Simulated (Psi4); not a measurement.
# TPSS/def2-TZVPPD run of GaH3 (SMILES [GaH3])

What is the vertical singlet–triplet gap of GaH3 at TPSS/def2-TZVPPD? 

Program for the calculation: Psi4 1.11.

6 further runs of the same task are left out: 5 that didn't finish, 1 set aside as unsound or not needed.

### Step 1. The system as given

GaH3 has 4 atoms, charge 0, and is taken as a singlet. SMILES: `[GaH3]`. Geometry: relaxed at PBE0-D4/def2-TZVP.

Bond lengths: Ga1–H2 1.568 Å, Ga1–H3 1.568 Å, Ga1–H4 1.568 Å. Angles: H2–Ga1–H3 120.0°, H2–Ga1–H4 120.0°, H3–Ga1–H4 120.0°.

### Step 2. A single-point energy at TPSS/def2-TZVPPD

Contents of run.py:

```python
import psi4

psi4.set_memory(2200000000)
psi4.set_num_threads(1)
psi4.set_output_file('output.dat', False)

molecule = psi4.geometry("""
Ga     0.02532233    -0.02815692    -0.00869274
H      2.36669300     0.64968784     1.67750988
H     -1.04331779    -2.79263727    -0.01833034
H     -1.24419568     2.05734483    -1.68884824
units au
symmetry c1
no_reorient
no_com
""")

psi4.set_options({
    'basis': 'def2-TZVPPD',
    'puream': True,
    'e_convergence': 1e-09,
    'd_convergence': 1e-08,
    'scf_type': 'pk',
    'dft_radial_points': 99,
    'dft_spherical_points': 590,
})

energy_value, wavefunction = psi4.energy("TPSS", return_wfn=True)
psi4.oeprop(wavefunction, "MAYER_INDICES", "MULLIKEN_CHARGES", "DIPOLE", title="TPSS")
print(f'TPSS energy: {energy_value:.10f} Eh')
for k, v in sorted(psi4.core.scalar_variables().items()):
    print(f'{k:45s} {v:18.10f}')
```

Command:

```sh
$ python run.py
```

output.dat:

```text
Psi4 1.11 release

   => Loading Basis Set <=

    Name: DEF2-TZVPPD
    Role: ORBITAL
    Keyword: BASIS

         ---------------------------------------------------------
                                   SCF
                              RKS Reference
                        1 Threads,   2098 MiB Core
         ---------------------------------------------------------

  ==> Geometry <==

    Molecular point group: c1
    Full point group: C1

    Geometry (in Bohr), charge = 0, multiplicity = 1:

       Center              X                  Y                   Z               Mass
    ------------   -----------------  -----------------  -----------------  -----------------
         GA           0.025322330000    -0.028156920000    -0.008692740000    68.925573500000
         H            2.366693000000     0.649687840000     1.677509880000     1.007825032230
         H           -1.043317790000    -2.792637270000    -0.018330340000     1.007825032230
         H           -1.244195680000     2.057344830000    -1.688848240000     1.007825032230

  Running in c1 symmetry.

  Rotational constants: A =      4.51304  B =      4.49640  C =      2.26238 [cm^-1]
  Rotational constants: A = 135297.56643  B = 134798.58902  C =  67824.45961 [MHz]
  Nuclear repulsion =   31.962558418829840

  Charge       = 0
  Multiplicity = 1
  Electrons    = 34
  Nalpha       = 17
  Nbeta        = 17

  ==> Algorithm <==

  SCF Algorithm Type is PK.
  DIIS enabled.
  MOM disabled.
  Fractional occupation disabled.
  Guess Type is SAD.
  Energy threshold   = 1.00e-09
  Density threshold  = 1.00e-08
  Integral threshold = 1.00e-12

  ==> Primary Basis <==

  Basis Set: DEF2-TZVPPD
    Blend: DEF2-TZVPPD
    Number of shells: 39
    Number of basis functions: 105
    Number of Cartesian functions: 116
    Spherical Harmonics?: true
    Max angular momentum: 3

  ==> DFT Potential <==

   => LibXC <=

    Version 7.1.2

   => Composite Functional: TPSS <=

    TPSS Meta-GGA XC Functional

    Deriv               =              1
    GGA                 =           TRUE
    Meta                =           TRUE

    Exchange Hybrid     =          FALSE
    MP2 Hybrid          =          FALSE

   => Exchange Functionals <=

    1.0000   XC_MGGA_X_TPSS

   => Correlation Functionals <=

    1.0000   XC_MGGA_C_TPSS

   => LibXC Density Thresholds  <==

    XC_MGGA_C_TPSS:  1.00E-15
    XC_MGGA_X_TPSS:  1.00E-15

   => Molecular Quadrature <=

    Radial Scheme          =       TREUTLER
    Pruning Scheme         =           NONE
    Nuclear Scheme         =       TREUTLER

    Blocking Scheme        =         OCTREE
    BS radius alpha        =              1
    Pruning alpha          =              1
    Radial Points          =             99
    Spherical Points       =            590
    Total Points           =         226005
    Total Blocks           =           1698
    Max Points             =            256
    Max Functions          =            105
    Weights Tolerance      =       1.00E-15

  ==> Integral Setup <==

  Using in-core PK algorithm.
   Calculation information:
      Number of atoms:                   4
      Number of AO shells:              39
      Number of primitives:             67
      Number of atomic orbitals:       116
      Number of basis functions:       105

      Integral cutoff                 1.00e-12
      Number of threads:                 1

  Performing in-core PK
  Using 30974790 doubles for integral storage.
  We computed 304291 shell quartets total.
  Whereas there are 304590 unique shell quartets.

  ==> DiskJK: Disk-Based J/K Matrices <==

    J tasked:                  Yes
    K tasked:                   No
    wK tasked:                  No
    Memory [MiB]:              927
    Schwarz Cutoff:          1E-12

  Cached 33.3% of DFT collocation blocks in 0.488 [GiB].

  Minimum eigenvalue in the overlap matrix is 3.8556173663E-04.
  Reciprocal condition number of the overlap matrix is 6.4215349940E-05.
    Using symmetric orthogonalization.

  ==> Pre-Iterations <==

  SCF Guess: Superposition of Atomic Densities via on-the-fly atomic UHF (no occupation information).

   -------------------------
    Irrep   Nso     Nmo
   -------------------------
     A        105     105
   -------------------------
    Total     105     105
   -------------------------

  ==> Iterations <==

                        Total Energy        Delta E     RMS |[F,P]|

   @RKS iter SAD: -1923.52274545803380   -1.92352e+03   0.00000e+00
   @RKS iter   1: -1924.35837812852287   -8.35633e-01   3.29755e-02 ADIIS/DIIS
   @RKS iter   2: -1869.49249769743960    5.48659e+01   9.44829e-02 ADIIS/DIIS
   @RKS iter   3: -1924.78368393125402   -5.52912e+01   3.51049e-02 ADIIS/DIIS
   @RKS iter   4: -1926.59951891525452   -1.81583e+00   3.46159e-03 ADIIS/DIIS
   @RKS iter   5: -1926.61839990401722   -1.88810e-02   3.01745e-04 ADIIS/DIIS
   @RKS iter   6: -1926.61893455391601   -5.34650e-04   1.51481e-04 ADIIS/DIIS
   @RKS iter   7: -1926.61900340845455   -6.88545e-05   8.37055e-06 DIIS
   @RKS iter   8: -1926.61900352611156   -1.17657e-07   8.60612e-07 DIIS
   @RKS iter   9: -1926.61900352731232   -1.20076e-09   9.61520e-08 DIIS
   @RKS iter  10: -1926.61900352733710   -2.47837e-11   1.24741e-08 DIIS
   @RKS iter  11: -1926.61900352733824   -1.13687e-12   1.10121e-09 DIIS
  Energy and wave function converged.

  ==> Post-Iterations <==

   Electrons on quadrature grid:
      Ntotal   =   33.9999998462 ; deviation = -1.538e-07

    Orbital Energies [Eh]
    ---------------------

    Doubly Occupied:

       1A   -371.571182     2A    -45.459053     3A    -40.229943
       4A    -40.224419     5A    -40.224419     6A     -5.324655
       7A     -3.633358     8A     -3.618670     9A     -3.618670
      10A     -0.738077    11A     -0.731939    12A     -0.731939
      13A     -0.725038    14A     -0.725038    15A     -0.419277
      16A     -0.277766    17A     -0.277758

    Virtual:

      18A     -0.089957    19A     -0.002542    20A      0.024728
      21A      0.036847    22A      0.036853    23A      0.065865
      24A      0.065865    25A      0.086746    26A      0.086748
      27A      0.115577    28A      0.156414    29A      0.156421
      30A      0.199434    31A      0.212255    32A      0.217154
      33A      0.217155    34A      0.219169    35A      0.263044
      36A      0.264691    37A      0.264694    38A      0.305571
      39A      0.305576    40A      0.312255    41A      0.384940
      42A      0.391243    43A      0.391249    44A      0.476058
      45A      0.476061    46A      0.578721    47A      0.594966
      48A      0.594971    49A      0.758857    50A      0.784028
      51A      0.784030    52A      0.847629    53A      0.883144
      54A      0.883151    55A      0.948059    56A      0.948070
      57A      0.950613    58A      1.039249    59A      1.039258
      60A      1.123430    61A      1.123446    62A      1.168584
      63A      1.193745    64A      1.213855    65A      1.213870
      66A      1.349379    67A      1.508482    68A      1.544829
      69A      1.544860    70A      2.309187    71A      2.316716
      72A      2.316718    73A      2.397926    74A      2.397931
      75A      2.854036    76A      2.858160    77A      2.858169
      78A      3.074230    79A      3.222369    80A      3.297595
      81A      3.297598    82A      3.358308    83A      3.358321
      84A      3.377781    85A      3.585774    86A      3.585804
      87A      3.608878    88A      3.716405    89A      3.716414
      90A      3.784755    91A      3.784776    92A      3.852264
      93A      3.904667    94A      3.990389    95A      3.990415
      96A      4.052892    97A      4.089733    98A      4.089739
      99A      4.143864   100A      4.143882   101A      4.399949
     102A      4.484744   103A      4.739795   104A      4.739837
     105A      5.889743

    Final Occupation by Irrep:
              A
    DOCC [    17 ]
    NA   [    17 ]
    NB   [    17 ]

  @RKS Final Energy: -1926.61900352733824

   => Energetics <=

    Nuclear Repulsion Energy =             31.9625584188298397
    One-Electron Energy =               -2748.5338068753853804
    Two-Electron Energy =                 866.0527483990158544
    DFT Exchange-Correlation Energy =     -76.1005034697985110
    Empirical Dispersion Energy =           0.0000000000000000
    VV10 Nonlocal Energy =                  0.0000000000000000
    Total Energy =                      -1926.6190035273382364

Computation Completed

Properties will be evaluated at   0.000000,   0.000000,   0.000000 [a0]

Properties computed using the SCF density matrix

 Multipole Moments:

 ------------------------------------------------------------------------------------
     Multipole            Electronic (a.u.)      Nuclear  (a.u.)        Total (a.u.)
 ------------------------------------------------------------------------------------

 L = 1.  Multiply by 2.5417464519 to convert [e a0] to [Debye]
 Dipole X            :         -0.8649489            0.8641718           -0.0007772
 Dipole Y            :          0.9587412           -0.9584691            0.0002721
 Dipole Z            :          0.2999706           -0.2991436            0.0008269
 Magnitude           :                                                    0.0011670

 ------------------------------------------------------------------------------------

	total time  =         17 seconds =       0.28 minutes

Properties will be evaluated at   0.000000,   0.000000,   0.000000 [a0]

Properties computed using the TPSS density matrix

 Multipole Moments:

 ------------------------------------------------------------------------------------
     Multipole            Electronic (a.u.)      Nuclear  (a.u.)        Total (a.u.)
 ------------------------------------------------------------------------------------

 L = 1.  Multiply by 2.5417464519 to convert [e a0] to [Debye]
 Dipole X            :         -0.8649489            0.8641718           -0.0007772
 Dipole Y            :          0.9587412           -0.9584691            0.0002721
 Dipole Z            :          0.2999706           -0.2991436            0.0008269
 Magnitude           :                                                    0.0011670

 ------------------------------------------------------------------------------------
  Mulliken Charges: (a.u.)
   Center  Symbol    Alpha    Beta     Spin     Total
       1    GA    15.29938 15.29938  0.00000  0.40124
       2     H     0.56688  0.56688  0.00000 -0.13376
       3     H     0.56687  0.56687  0.00000 -0.13375
       4     H     0.56687  0.56687  0.00000 -0.13373

   Total alpha = 17.00000, Total beta = 17.00000, Total charge =  0.00000

  Mayer Bond Indices:

  Irrep: 1 Size: 4 x 4

                 1                   2                   3                   4

    1     0.00000000000000     0.95334872496743     0.95335730529637     0.95336264314579
    2     0.95334872496743     0.00000000000000     0.04273070848122     0.04272943394891
    3     0.95335730529637     0.04273070848122     0.00000000000000     0.04273245120122
    4     0.95336264314579     0.04272943394891     0.04273245120122     0.00000000000000

  Atomic Valences:

 #  #
 Irrep: 1
      1:    2.860068673409594
      2:    1.038808867397562
      3:    1.038820464978803
      4:    1.038824528295926
```

On the terminal:

```text
TPSS energy: -1926.6190035273 Eh
CURRENT ENERGY                                  -1926.6190035273
CURRENT REFERENCE ENERGY                        -1926.6190035273
DD SOLVATION ENERGY                                 0.0000000000
DFT FUNCTIONAL TOTAL ENERGY                     -1926.6190035273
DFT TOTAL ENERGY                                -1926.6190035273
DFT VV10 ENERGY                                     0.0000000000
DFT XC ENERGY                                     -76.1005034698
GRID ELECTRONS ALPHA                               16.9999999231
GRID ELECTRONS BETA                                16.9999999231
GRID ELECTRONS TOTAL                               33.9999998462
NUCLEAR REPULSION ENERGY                           31.9625584188
ONE-ELECTRON ENERGY                             -2748.5338068754
PCM POLARIZATION ENERGY                             0.0000000000
PE ENERGY                                           0.0000000000
SCF ITERATION ENERGY                            -1926.6190035273
SCF ITERATIONS                                     11.0000000000
SCF TOTAL ENERGY                                -1926.6190035273
TWO-ELECTRON ENERGY                               866.0527483990
XC GRID RADIAL POINTS                              99.0000000000
XC GRID SPHERICAL POINTS                          590.0000000000
XC GRID TOTAL POINTS                           226005.0000000000
```

It took 17 s on 1 thread of Intel Xeon 6975P-C (Granite Rapids), shared host; peak memory 0.98 GiB.

(Part 1 of 2 ends here.)
